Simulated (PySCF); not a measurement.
# B2ClFH2O: NMR shifts, electronic excitations and K edges in gas and solvents, part 2 of 2

PySCF 2.14.0. Atoms count from 0. Earlier steps stand in the parts before.

## (6) TDDFT and polarisability: CAM-B3LYP/def2-SVPD in acetone

The job: settings as JSON, then the geometry in Å.

```
{"job": {"kind": "uv", "xc": "CAM-B3LYP", "basis": "def2-SVPD", "solvent": "acetone", "nstates": 6, "ntriplets": 0}, "charge": 0, "multiplicity": 1}
F     -1.404679     0.113972    -0.556881
B     -0.689858     0.383765     0.519379
O      0.581449     0.773023     0.362695
B      1.861558     1.047751     0.119501
Cl     3.042554    -0.252109     0.092454
H     -1.186033     0.291881     1.611126
H      2.223470     2.178121    -0.072709
```

Method: TDDFT CAM-B3LYP/def2-SVPD, vertical, IEF-PCM acetone (non-equilibrium linear response), core orbitals frozen in the response.

Output:

```text
coarse grid: 7208 points
cycle   1  E = -685.8160619192  dE =  6.010e-01  |g| = 7.079e-01  |ddm| = 3.477e+00
cycle   2  E = -685.7835631619  dE =  3.250e-02  |g| = 8.802e-01  |ddm| = 1.575e+00
cycle   3  E = -685.9134173806  dE = -1.299e-01  |g| = 5.774e-02  |ddm| = 7.144e-01
cycle   4  E = -685.9140627764  dE = -6.454e-04  |g| = 3.338e-02  |ddm| = 1.360e-01
cycle   5  E = -685.9142789591  dE = -2.162e-04  |g| = 9.975e-03  |ddm| = 3.761e-02
cycle   6  E = -685.9142959306  dE = -1.697e-05  |g| = 2.209e-03  |ddm| = 1.312e-02
cycle   7  E = -685.9142969945  dE = -1.064e-06  |g| = 4.520e-04  |ddm| = 3.931e-03
final grid: 67720 points
cycle   8  E = -685.9991479463  dE = -2.711e-05  |g| = 1.426e-03  |ddm| = 5.253e-02
cycle   9  E = -685.9991482206  dE = -2.743e-07  |g| = 1.014e-03  |ddm| = 4.296e-03
cycle  10  E = -685.9991483987  dE = -1.781e-07  |g| = 3.259e-04  |ddm| = 1.191e-03
cycle  11  E = -685.9991484153  dE = -1.663e-08  |g| = 9.031e-05  |ddm| = 3.517e-04
cycle  12  E = -685.9991484172  dE = -1.864e-09  |g| = 2.118e-05  |ddm| = 1.292e-04
cycle  13  E = -685.9991484172  dE = -8.095e-11  |g| = 8.989e-06  |ddm| = 3.369e-05
converged SCF energy = -685.9991484172

Static polarisability (au): isotropic 57.114, principal 47.336 53.410 70.596

Singlet excitations
state   eV       nm        f      main configurations
  1   6.8713    180.4   0.00476   H->L 0.94
  2   7.4680    166.0   0.00236   H-2->L 0.94
  3   7.9039    156.9   0.20941   H-1->L 0.92
  4   8.2902    149.6   0.03996   H-1->L+1 0.37, H-3->L+1 0.33, H->L+1 0.13
  5   8.6774    142.9   0.00305   H->L+1 0.42, H->L+2 0.27, H->L+3 0.11
  6   8.9363    138.7   0.13070   H->L+2 0.45, H->L+1 0.23, H-1->L+1 0.14
```

Run time: 20 s. Hardware: 1 thread, shared host.

In short: HOMO -10.67 eV, LUMO 0.33 eV; lowest singlet 6.87 eV.

## (7) Excited states and response: CAM-B3LYP/def2-SVPD in acetonitrile

The job: settings as JSON, then the geometry in Å.

```
{"job": {"kind": "uv", "xc": "CAM-B3LYP", "basis": "def2-SVPD", "solvent": "acetonitrile", "nstates": 6, "ntriplets": 0}, "charge": 0, "multiplicity": 1}
F     -1.404679     0.113972    -0.556881
B     -0.689858     0.383765     0.519379
O      0.581449     0.773023     0.362695
B      1.861558     1.047751     0.119501
Cl     3.042554    -0.252109     0.092454
H     -1.186033     0.291881     1.611126
H      2.223470     2.178121    -0.072709
```

Method: TDDFT CAM-B3LYP/def2-SVPD, vertical, IEF-PCM acetonitrile (non-equilibrium linear response), core orbitals frozen in the response.

Output:

```text
coarse grid: 7208 points
cycle   1  E = -685.8162165568  dE =  6.009e-01  |g| = 7.078e-01  |ddm| = 3.477e+00
cycle   2  E = -685.7837452349  dE =  3.247e-02  |g| = 8.799e-01  |ddm| = 1.575e+00
cycle   3  E = -685.9134994428  dE = -1.298e-01  |g| = 5.774e-02  |ddm| = 7.140e-01
cycle   4  E = -685.9141445285  dE = -6.451e-04  |g| = 3.337e-02  |ddm| = 1.361e-01
cycle   5  E = -685.9143600854  dE = -2.156e-04  |g| = 9.971e-03  |ddm| = 3.757e-02
cycle   6  E = -685.9143770631  dE = -1.698e-05  |g| = 2.200e-03  |ddm| = 1.317e-02
cycle   7  E = -685.9143781215  dE = -1.058e-06  |g| = 4.497e-04  |ddm| = 3.941e-03
final grid: 67720 points
cycle   8  E = -685.9992286807  dE = -2.711e-05  |g| = 1.426e-03  |ddm| = 5.253e-02
cycle   9  E = -685.9992289554  dE = -2.746e-07  |g| = 1.014e-03  |ddm| = 4.296e-03
cycle  10  E = -685.9992291336  dE = -1.783e-07  |g| = 3.256e-04  |ddm| = 1.192e-03
cycle  11  E = -685.9992291502  dE = -1.660e-08  |g| = 9.038e-05  |ddm| = 3.514e-04
cycle  12  E = -685.9992291521  dE = -1.863e-09  |g| = 2.115e-05  |ddm| = 1.292e-04
cycle  13  E = -685.9992291522  dE = -8.322e-11  |g| = 8.995e-06  |ddm| = 3.379e-05
converged SCF energy = -685.9992291522

Static polarisability (au): isotropic 57.547, principal 47.763 53.877 71.000

Singlet excitations
state   eV       nm        f      main configurations
  1   6.8755    180.3   0.00477   H->L 0.94
  2   7.4704    166.0   0.00232   H-2->L 0.94
  3   7.9095    156.8   0.20817   H-1->L 0.92
  4   8.2927    149.5   0.04003   H-1->L+1 0.37, H-3->L+1 0.33, H->L+1 0.13
  5   8.6791    142.9   0.00316   H->L+1 0.43, H->L+2 0.27, H->L+3 0.11
  6   8.9410    138.7   0.13282   H->L+2 0.45, H->L+1 0.23, H-1->L+1 0.14
```

Run time: 21 s. Hardware: 1 thread, shared host.

This run: HOMO -10.67 eV, LUMO 0.34 eV; lowest singlet 6.88 eV.

## (8) K-edge absorption: BHandHLYP/def2-SVPD+aug-pcX-1+pcseg-1

The job: settings as JSON, then the geometry in Å.

```
{"job": {"kind": "xas", "xc": "BHandHLYP", "basis": {"default": "aug-pcX-1", "H": "pcseg-1", "Cl": "def2-SVPD"}}, "charge": 0, "multiplicity": 1}
F     -1.404679     0.113972    -0.556881
B     -0.689858     0.383765     0.519379
O      0.581449     0.773023     0.362695
B      1.861558     1.047751     0.119501
Cl     3.042554    -0.252109     0.092454
H     -1.186033     0.291881     1.611126
H      2.223470     2.178121    -0.072709
```

Method: core-valence-separated TDA BHandHLYP/aug-pcX-1 H:pcseg-1 Cl:def2-SVPD, K edges, non-relativistic, gas phase.

Output:

```text
coarse grid: 7208 points
cycle   1  E = -685.9652005623  dE =  5.905e-01  |g| = 6.834e-01  |ddm| = 2.501e+00
cycle   2  E = -685.9608612337  dE =  4.339e-03  |g| = 7.613e-01  |ddm| = 8.067e-01
cycle   3  E = -686.0493267706  dE = -8.847e-02  |g| = 4.684e-02  |ddm| = 4.061e-01
cycle   4  E = -686.0497102121  dE = -3.834e-04  |g| = 3.001e-02  |ddm| = 7.416e-02
cycle   5  E = -686.0499016599  dE = -1.914e-04  |g| = 7.003e-03  |ddm| = 2.817e-02
cycle   6  E = -686.0499090132  dE = -7.353e-06  |g| = 1.781e-03  |ddm| = 5.199e-03
final grid: 67720 points
cycle   7  E = -686.0991687424  dE = -6.598e-05  |g| = 3.295e-03  |ddm| = 1.821e-02
cycle   8  E = -686.0991688427  dE = -1.003e-07  |g| = 2.903e-03  |ddm| = 3.914e-03
cycle   9  E = -686.0991700018  dE = -1.159e-06  |g| = 4.441e-04  |ddm| = 1.844e-03
cycle  10  E = -686.0991700257  dE = -2.397e-08  |g| = 1.456e-04  |ddm| = 3.428e-04
cycle  11  E = -686.0991700302  dE = -4.485e-09  |g| = 2.787e-05  |ddm| = 1.624e-04
cycle  12  E = -686.0991700304  dE = -1.585e-10  |g| = 1.387e-05  |ddm| = 2.453e-05
converged SCF energy = -686.0991700304

B K edge
   eV          f      from atoms
  188.619   0.09419   B3
  189.320   0.09484   B1
  192.894   0.00824   B1
  193.000   0.02673   B3
  193.560   0.01589   B3
  193.672   0.00256   B1
  193.747   0.00231   B3
  194.061   0.00814   B1
  194.357   0.00469   B3
  194.394   0.00339   B1
  194.435   0.00491   B3
  194.547   0.00705   B1

O K edge
   eV          f      from atoms
  532.099   0.02106   O2
  532.727   0.01978   O2
  535.000   0.00024   O2
  535.817   0.00153   O2
  535.940   0.00047   O2
  536.157   0.00107   O2
  536.300   0.00079   O2
  536.897   0.00307   O2

F K edge
   eV          f      from atoms
  684.771   0.01782   F0
  686.676   0.00122   F0
  687.113   0.00174   F0
  687.934   0.00449   F0
  688.119   0.00180   F0
  688.335   0.00004   F0
  688.922   0.00109   F0
  689.090   0.00075   F0
```

Run time: 20 s. Hardware: 1 thread, shared host.

## (9) Side by side: NMR shifts

Shifts (ppm), with basis size and wall time:

| run | H6 | H5 | F0 | B3 | B1 | O2 | functions | time |
| --- | --- | --- | --- | --- | --- | --- | --- | --- |
| PBE0/pcSseg-1 in acetone | 5.32 | 4.50 | -63.9 | 33.7 | 20.7 | 263.2 | 102 | 18 s |
| PBE0/pcSseg-1 in acetonitrile | 5.32 | 4.50 | -64.0 | 33.7 | 20.7 | 263.4 | 102 | 12 s |

The continuum's effect on the ground state:

| solvent | ε | polarisation energy (Eh) | μ (D) |
| --- | --- | --- | --- |
| acetone | 20.49 | -0.0025 | 1.38 |
| acetonitrile | 35.69 | -0.0026 | 1.38 |

## (10) Side by side: electronic excitations

Excitations and ground-state properties, with basis size and wall time:

| run | lowest singlet (eV) | brightest (eV) | f | gap (eV) | α (Å³) | μ (D) | functions | time |
| --- | --- | --- | --- | --- | --- | --- | --- | --- |
| CAM-B3LYP/def2-SVPD | 6.76 | 7.84 | 0.157 | 10.85 | 6.89 | 1.12 | 129 | 25 s |
| CAM-B3LYP/def2-SVPD in acetone | 6.87 | 7.90 | 0.209 | 11.00 | 8.46 | 1.39 | 129 | 20 s |
| CAM-B3LYP/def2-SVPD in acetonitrile | 6.88 | 7.91 | 0.208 | 11.00 | 8.53 | 1.40 | 129 | 21 s |

The continuum's effect on the ground state:

| solvent | ε | polarisation energy (Eh) | μ (D) |
| --- | --- | --- | --- |
| acetone | 20.49 | -0.0026 | 1.39 |
| acetonitrile | 35.69 | -0.0027 | 1.40 |

## (11) Results

This closing draws on all 2 parts.

```
                                            quantity                                                  value
                                         point group                                                     C1
                rotational constants (main isotopes)                                  14.55, 1.60, 1.52 GHz
      ¹H shifts against TMS (PBE0/pcSseg-1, acetone)                                         5.32, 4.50 ppm
   ¹⁹F shifts against CFCl3 (PBE0/pcSseg-1, acetone)                                              -63.9 ppm
¹¹B shifts against BF3·OEt2 (PBE0/pcSseg-1, acetone)                                         33.7, 20.7 ppm
     ¹⁷O shifts against H2O (PBE0/pcSseg-1, acetone)                                              263.2 ppm
           shieldings of Cl (PBE0/pcSseg-1, acetone)                                          Cl4 750.4 ppm
                lowest singlet (CAM-B3LYP/def2-SVPD)                            6.76 eV (183 nm), f = 0.003
            brightest single state of those computed                            state 3, 7.84 eV, f = 0.157
                                            B K edge  first line 188.62 eV, strongest 189.32 eV (f = 0.095)
                                            O K edge  first line 532.10 eV, strongest 532.10 eV (f = 0.021)
                                            F K edge  first line 684.77 eV, strongest 684.77 eV (f = 0.018)
                            range of the shift of O2                                     263.2 to 263.4 ppm
                         range of the lowest singlet                                        6.76 to 6.88 eV
```

**Reading.** At PBE0/pcSseg-1: The largest span, 466 ppm, is at Cl4, where the paramagnetic term is -398 ppm. The lowest singlet, at 6.76 eV, is HOMO→LUMO 0.96 and is weak; of the 6 states computed, the strongest absorption comes from state 3 at 7.84 eV. At the O edge the strongest single line lifts a 1s electron of O2 into LUMO (weight 0.84), and it is the first line. Absolute edge energies from this method are off by several eV; spacings are better. Among the atoms with a shift in every run: Across the 2 runs the shift of O2 moves most, between 263.2 (PBE0/pcSseg-1 in acetone) and 263.4 ppm (PBE0/pcSseg-1 in acetonitrile). Most of that comes from the computed reference, not from the atom's own shielding. The continuum holds electrostatics alone: no hydrogen bonds to the solvent, and the gas-phase geometry is kept. The lowest singlet runs from 6.76 eV (CAM-B3LYP/def2-SVPD) to 6.88 eV (CAM-B3LYP/def2-SVPD in acetonitrile), while the orbital gap spans 10.85 to 11.00 eV. The lowest state need not be the same one in every run.
